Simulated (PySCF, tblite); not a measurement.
# C₄H₄N₂OSe: geometry, infrared bands and NMR shifts

Aim: predict the infrared bands and NMR shifts of C₄H₄N₂OSe (`Cc1nc(C=O)n[se]1`).

Programs: tblite 0.8.0 and PySCF 2.14.0, with density-fitted response routines of our own. Each step states its level of theory. These are calculated values for one molecule in the gas phase, unless marked as measured. Atoms are numbered from 0 throughout.

### 1 The molecule as given

12 atoms, charge 0, multiplicity 1; geometry from: force field or distance geometry start.

Bonds of the start (Å): C0–C1 1.48, C1–N2 1.30, N2–C3 1.30, C3–C4 1.50, C4–O5 1.25, C3–N6 1.32, N6–Se7 1.89, Se7–C1 2.00, C0–H8 1.13, C0–H9 1.13, C0–H10 1.11, C4–H11 1.07.

### 2 Geometry optimisation with GFN2-xTB

Job settings and geometry (Å):

```
{"job": {"kind": "relax", "xc": "GFN2-xTB", "basis": "xTB"}, "charge": 0, "multiplicity": 1}
C     -2.330100    -0.189200    -0.075300
C     -0.948800     0.326300     0.001500
N      0.145400    -0.381300    -0.035600
C      1.326400     0.156800     0.035600
C      2.562300    -0.692600    -0.010200
O      3.668000    -0.112800     0.066600
N      1.420200     1.469700     0.183100
Se    -0.317200     2.208200     0.230400
H     -2.738200    -0.020200    -1.112100
H     -2.260500    -1.294300     0.134100
H     -2.983700     0.275100     0.686300
H      2.457400    -1.746200    -0.130500
```

Launch:

```sh
$ OMP_NUM_THREADS=1 python probes_run.py task.json out
```

This one command runs all jobs of the session in turn.

The program printed:

```text
step      E/eV     max force
  0    -643.08960    4.519
  1    -643.37674    4.860
  2    -643.57855    1.344
  3    -643.64937    0.733
  4    -643.68306    0.472
  5    -643.69931    0.447
  6    -643.71493    0.301
  7    -643.72269    0.241
  8    -643.73185    0.264
  9    -643.73647    0.224
 10    -643.73965    0.156
 11    -643.74178    0.156
 12    -643.74393    0.159
 13    -643.74576    0.127
 14    -643.74676    0.090
 15    -643.74720    0.061
 16    -643.74751    0.054
 17    -643.74780    0.063
 18    -643.74802    0.043
 19    -643.74813    0.023
 20    -643.74818    0.019
 21    -643.74822    0.020
 22    -643.74826    0.018
 23    -643.74829    0.017
 24    -643.74832    0.022
 25    -643.74837    0.028
 26    -643.74842    0.023
 27    -643.74846    0.024
 28    -643.74851    0.022
 29    -643.74856    0.022
 30    -643.74861    0.023
 31    -643.74863    0.012
 32    -643.74863    0.005
```

Step by step:

| step | energy from step 0 (eV) | largest force (eV/Å) |
| --- | --- | --- |
| 0 | 0.0000 | 4.5186 |
| 1 | -0.2871 | 4.8601 |
| 2 | -0.4889 | 1.3440 |
| 3 | -0.5598 | 0.7331 |
| 4 | -0.5935 | 0.4719 |
| 5 | -0.6097 | 0.4469 |
| 6 | -0.6253 | 0.3008 |
| 7 | -0.6331 | 0.2415 |
| 8 | -0.6422 | 0.2639 |
| 9 | -0.6469 | 0.2239 |
| 10 | -0.6500 | 0.1560 |
| 11 | -0.6522 | 0.1560 |
| 12 | -0.6543 | 0.1589 |
| 13 | -0.6562 | 0.1268 |
| 14 | -0.6572 | 0.0900 |
| 15 | -0.6576 | 0.0611 |
| 16 | -0.6579 | 0.0542 |
| 17 | -0.6582 | 0.0629 |
| 18 | -0.6584 | 0.0433 |
| 19 | -0.6585 | 0.0230 |
| 20 | -0.6586 | 0.0191 |
| 21 | -0.6586 | 0.0196 |
| 22 | -0.6587 | 0.0179 |
| 23 | -0.6587 | 0.0172 |
| 24 | -0.6587 | 0.0221 |
| 25 | -0.6588 | 0.0280 |
| 26 | -0.6588 | 0.0227 |
| 27 | -0.6589 | 0.0244 |
| 28 | -0.6589 | 0.0222 |
| 29 | -0.6590 | 0.0223 |
| 30 | -0.6590 | 0.0228 |
| 31 | -0.6590 | 0.0118 |
| 32 | -0.6590 | 0.0054 |

Distances of close pairs at the start and the end, largest changes first:

| bond | before (Å) | after (Å) | change (Å) |
| --- | --- | --- | --- |
| N6–Se7 | 1.888 | 1.756 | -0.133 |
| C1–Se7 | 1.998 | 1.917 | -0.082 |
| N2–C3 | 1.300 | 1.357 | +0.058 |
| C4–O5 | 1.251 | 1.199 | -0.051 |
| C4–H11 | 1.066 | 1.106 | +0.041 |
| C0–H9 | 1.127 | 1.087 | -0.040 |
| C0–H8 | 1.127 | 1.090 | -0.037 |
| C3–C4 | 1.500 | 1.472 | -0.028 |

The end geometry stands in the next job.

### 3 Harmonic vibrations with GFN2-xTB

Job settings and geometry (Å):

```
{"job": {"kind": "ir", "xc": "GFN2-xTB", "basis": "xTB"}, "charge": 0, "multiplicity": 1}
C     -2.284433    -0.186530    -0.067168
C     -0.877643     0.264898     0.019516
N      0.147134    -0.504012    -0.036706
C      1.320068     0.174012     0.047102
C      2.574355    -0.594857    -0.007476
O      3.683720    -0.143987     0.060316
N      1.307705     1.476572     0.171255
Se    -0.335513     2.093968     0.203851
H     -2.681979     0.029597    -1.059287
H     -2.329476    -1.260079     0.099451
H     -2.902582     0.327434     0.666404
H      2.379842    -1.677703    -0.123283
```

The program printed:

```text
mode    cm-1     km/mol
  1      53.5      0.32
  2      82.6      4.49
  3     156.2      1.07
  4     187.6     13.43
  5     231.3      0.60
  6     247.2      2.29
  7     397.2      0.25
  8     470.5      2.08
  9     480.2      0.98
 10     508.9      5.47
 11     620.1     15.65
 12     655.1     70.66
 13     795.9     14.64
 14     914.2      0.23
 15     991.2     11.20
 16    1007.7     11.61
 17    1018.9     20.70
 18    1118.6    160.92
 19    1273.9     24.34
 20    1357.8    111.90
 21    1383.6     30.47
 22    1421.9    149.60
 23    1440.3     10.40
 24    1448.2     13.31
 25    1562.8     60.65
 26    1763.2    426.00
 27    2787.7     83.76
 28    2997.9      3.94
 29    3025.6      4.48
 30    3046.9      3.13
```

Which atoms move in the most intense modes:

| cm⁻¹ | km/mol | atoms |
| --- | --- | --- |
| 655 | 70.7 | N6 36 %, C4 20 %, C0 12 % |
| 1119 | 160.9 | C1 42 %, H9 20 %, C0 17 %, N2 14 % |
| 1358 | 111.9 | H11 51 %, C3 23 %, C4 12 % |
| 1384 | 30.5 | H8 28 %, H10 26 %, H9 25 %, C0 20 % |
| 1422 | 149.6 | C3 57 %, N6 25 %, H11 13 % |
| 1563 | 60.6 | C1 61 %, N2 30 % |
| 1763 | 426.0 | C4 59 %, O5 39 % |
| 2788 | 83.8 | H11 94 % |

### 4 Nuclear shieldings: PBE0/pcSseg-1

Settings changed since step 3:

```diff
@@ -1,2 +1,2 @@
-{"job": {"kind": "ir", "xc": "GFN2-xTB", "basis": "xTB"}, "charge": 0, "multiplicity": 1}
+{"job": {"kind": "nmr", "xc": "PBE0", "basis": "pcSseg-1"}, "charge": 0, "multiplicity": 1}
 C     -2.284433    -0.186530    -0.067168
```

Level: GIAO PBE0/pcSseg-1 NMR shielding, non-relativistic, gas phase.

The program printed:

```text
coarse grid: 53360 points
cycle   1  E = -2739.9568789739  dE =  6.094e-01  |g| = 1.092e+00  |ddm| = 3.722e+00
cycle   2  E = -2739.4528612875  dE =  5.040e-01  |g| = 1.846e+00  |ddm| = 3.317e+00
cycle   3  E = -2740.1054508380  dE = -6.526e-01  |g| = 3.205e-01  |ddm| = 2.773e+00
cycle   4  E = -2740.1206565994  dE = -1.521e-02  |g| = 1.296e-01  |ddm| = 3.199e-01
cycle   5  E = -2740.1229135501  dE = -2.257e-03  |g| = 6.223e-02  |ddm| = 1.772e-01
cycle   6  E = -2740.1239274576  dE = -1.014e-03  |g| = 1.250e-02  |ddm| = 6.962e-02
cycle   7  E = -2740.1239545056  dE = -2.705e-05  |g| = 5.525e-03  |ddm| = 1.225e-02
cycle   8  E = -2740.1239607425  dE = -6.237e-06  |g| = 1.637e-03  |ddm| = 5.271e-03
final grid: 112592 points
cycle   9  E = -2740.1239535238  dE =  2.099e-06  |g| = 3.427e-03  |ddm| = 4.915e-03
cycle  10  E = -2740.1239420631  dE =  1.146e-05  |g| = 7.765e-03  |ddm| = 9.228e-03
cycle  11  E = -2740.1239562767  dE = -1.421e-05  |g| = 4.785e-04  |ddm| = 6.468e-03
cycle  12  E = -2740.1239563262  dE = -4.950e-08  |g| = 8.939e-05  |ddm| = 4.004e-04
cycle  13  E = -2740.1239563282  dE = -1.967e-09  |g| = 1.343e-05  |ddm| = 9.742e-05
cycle  14  E = -2740.1239563282  dE = -3.365e-11  |g| = 5.060e-06  |ddm| = 1.595e-05
converged SCF energy = -2740.1239563282

GIAO shielding tensors (ppm)
atom      isotropic    diamagn.    paramagn.     s11        s22        s33       span
  0 C      162.765     246.194     -83.429    142.209    155.907    190.179     47.970
  1 C      -22.944     260.177    -283.120   -123.110    -28.688     82.967    206.076
  2 N      -85.434     332.552    -417.985   -321.905   -103.551    169.155    491.060
  3 C       15.638     257.172    -241.534    -47.731     36.426     58.219    105.951
  4 C       -0.695     243.033    -243.728    -91.664      3.076     86.503    178.166
  5 O     -387.062     389.889    -776.951  -1107.238   -448.154    394.205   1501.443
  6 N     -119.337     330.744    -450.081   -382.797   -143.184    167.969    550.766
  7 Se     590.681    2999.814   -2409.134    -26.917    782.600   1016.359   1043.276
  8 H       28.575      27.557       1.018     24.556     26.864     34.305      9.749
  9 H       28.333      28.338      -0.005     23.282     26.795     34.922     11.640
 10 H       28.519      27.915       0.604     23.543     28.670     33.344      9.801
 11 H       21.141      26.723      -5.582     18.256     22.126     23.041      4.785
```

It took 42 s on 1 thread of Arm Neoverse N1, shared host; peak memory 0.75 GiB.

Shifts follow as δ = σ(reference) − σ, with reference shieldings (ppm) from runs at the same level and on the same kind of geometry: ¹H TMS 31.72, ¹³C TMS 186.9, ¹⁵N NH3 267.7, ¹⁷O H2O 336.1, ⁷⁷Se Me2Se 1758. The references are single molecules in the gas phase, so shifts against H2O, NH3, PH3, H3PO4 or CFCl3 are not on the usual liquid scales and can be off by tens of ppm. Atoms listed in one row are averaged.

| atoms | environment | σ (ppm) | δ (ppm) |
| --- | --- | --- | --- |
| C1 | substituted aromatic carbon next to a ring nitrogen | -22.9 | 209.9 |
| C4 | aldehyde carbonyl carbon | -0.7 | 187.6 |
| C3 | substituted aromatic carbon next to a ring nitrogen | 15.6 | 171.3 |
| C0 | methyl carbon on an aromatic ring | 162.8 | 24.2 |
| H11 | hydrogen on an aldehyde carbonyl carbon | 21.14 | 10.58 |
| H8, H9, H10 | hydrogen on a methyl carbon on an aromatic ring | 28.48 | 3.24 |
| N6 | pyridine-type nitrogen of an azole | -119.3 | 387.1 |
| N2 | pyridine-type nitrogen of an azole | -85.4 | 353.2 |
| O5 | aldehyde oxygen | -387.1 | 723.1 |
| Se7 | selenium bonded to C, N, in a 5-membered ring | 591 | 1168 |

The run also stored atomic charges by several schemes (e):

| atoms | Mulliken | IAO | Hirshfeld | ESP fit |
| --- | --- | --- | --- | --- |
| C0 | -0.14 | -0.44 | -0.12 | -0.44 |
| C1 | -0.15 | 0.02 | 0.05 | 0.33 |
| N2 | -0.39 | -0.30 | -0.17 | -0.56 |
| C3 | 0.27 | 0.15 | 0.07 | 0.46 |
| C4 | 0.33 | 0.24 | 0.12 | 0.42 |
| O5 | -0.32 | -0.36 | -0.21 | -0.44 |
| N6 | -0.52 | -0.45 | -0.20 | -0.45 |
| Se7 | 0.38 | 0.50 | 0.23 | 0.22 |

Mayer bond orders: C0–C1 1.05, C1–N2 1.68, N2–C3 1.21, C3–C4 0.94, C4–O5 2.06, C3–N6 1.53, N6–Se7 1.22, Se7–C1 1.13.

Ring of atoms C1, N2, C3, N6, Se7: NICS(0) -11.9, NICS(1) -11.4, NICS(1)zz -25.9 ppm (means of both faces).

### 5 What came out

| quantity | value |
| --- | --- |
| strongest single infrared mode (GFN2-xTB) | 1763 cm⁻¹, 426 km/mol |
| zero-point energy (GFN2-xTB) | 47.8 kcal/mol |
| ¹³C shifts against TMS (PBE0/pcSseg-1) | 209.9, 187.6, 171.3, 24.2 ppm |
| ¹H shifts against TMS (PBE0/pcSseg-1, means over atoms taken as alike) | 10.58, 3.24 ppm |
| ¹⁵N shifts against NH3 (PBE0/pcSseg-1) | 387.1, 353.2 ppm |
| ¹⁷O shifts against H2O (PBE0/pcSseg-1) | 723.1 ppm |
| ⁷⁷Se shifts against Me2Se (PBE0/pcSseg-1) | 1168 ppm |

What this shows: Over 32 steps the energy fell by 0.659 eV; of the close pairs, N6–Se7 changed most, 1.888 to 1.756 Å. No mode is imaginary among the 30: a minimum at this level. The strongest single mode, at 1763 cm⁻¹, moves mainly C4 and O5. Unscaled tight-binding wavenumbers are off by several per cent, some by more. Its intensities can rank the bands wrongly. H11 (hydrogen on an aldehyde carbonyl carbon) lies farthest downfield among hydrogen, at 10.58 ppm; the formyl region, downfield of aromatic protons. At PBE0/pcSseg-1: The widest tensor belongs to O5: span 1501 ppm, with a paramagnetic part of -777 ppm. NICS(1)zz of -26 ppm above the planar ring from C1 marks a diatropic (aromatic) ring current. Spin-orbit coupling is left out, which matters for shieldings and couplings at and beside the heavy atoms.
